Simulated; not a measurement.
# YbSe: the cost of one run

Computed with an electronic-structure code (DFT PBE, scalar-relativistic, plane waves, PAW, unless a step's input says otherwise).

### Step 1. The system as given

The structure is tetragonal, space group P4/mmm (No. 123). Conventional cell: a = 3.363 Å, b = 3.363 Å, c = 4.571 Å, α = 90.00°, β = 90.00°, γ = 90.00°. Yb (site symmetry 4/mmm) has 8 Se at 3.30 Å and 4 Yb at 3.36 Å as nearest neighbours. Se (site symmetry 4/mmm) is surrounded by 8 Yb at 3.30 Å and 4 Se at 3.36 Å.

As a file:

```cif
data_structure
_symmetry_space_group_name_H-M 'P4/mmm'
_symmetry_Int_Tables_number 123
_cell_length_a 3.3626
_cell_length_b 3.3626
_cell_length_c 4.5713
_cell_angle_alpha 90.000
_cell_angle_beta 90.000
_cell_angle_gamma 90.000
_cell_volume 51.69
loop_
_atom_site_label
_atom_site_type_symbol
_atom_site_symmetry_multiplicity
_atom_site_Wyckoff_symbol
_atom_site_fract_x
_atom_site_fract_y
_atom_site_fract_z
_atom_site_occupancy
Yb1 Yb 1 d 0.50000 0.50000 0.50000 1
Se1 Se 1 a 0.00000 0.00000 0.00000 1
```

Recipe of the guess: species swapped into a database cell of FePt (P4/mmm, No. 123), with Yb on the Fe sites and Se on the Pt sites. Lengths come from tabulated atomic sizes and are only a guess.

### Step 2. Probe: one point on a coarse mesh

The input, input.yaml:

```yaml
crystal:
  lattice:
    - [3.36257266, 0.0, 0.0]
    - [0.0, 3.36257266, 0.0]
    - [0.0, 0.0, 4.57130821]
  atoms:
    - { symbol: Yb, position: [0.5, 0.5, 0.5] }
    - { symbol: Se, position: [0.0, 0.0, 0.0] }
basis:
  ecutwfc: 420
kpoints:
  mp_grid: { grid: [6, 6, 4] }
hamiltonian:
  xc: pbe
scf:
  occupations: { method: gaussian, width: 0.1 }
  lower_state_search: "off"
output:
  forces: true
  stress: true
  eigenvalues: true
```

Launch:

```sh
$ dft run input.yaml --threads 1 --pin off --max-ram 2048MiB --backend cpu --events-out ev --progress --plain --runs-dir out
```

What time and memory should one allow on 1 thread of Intel Xeon 6975P-C (Granite Rapids), shared host?

About 1.4 s, with a peak of 0.4 GiB.
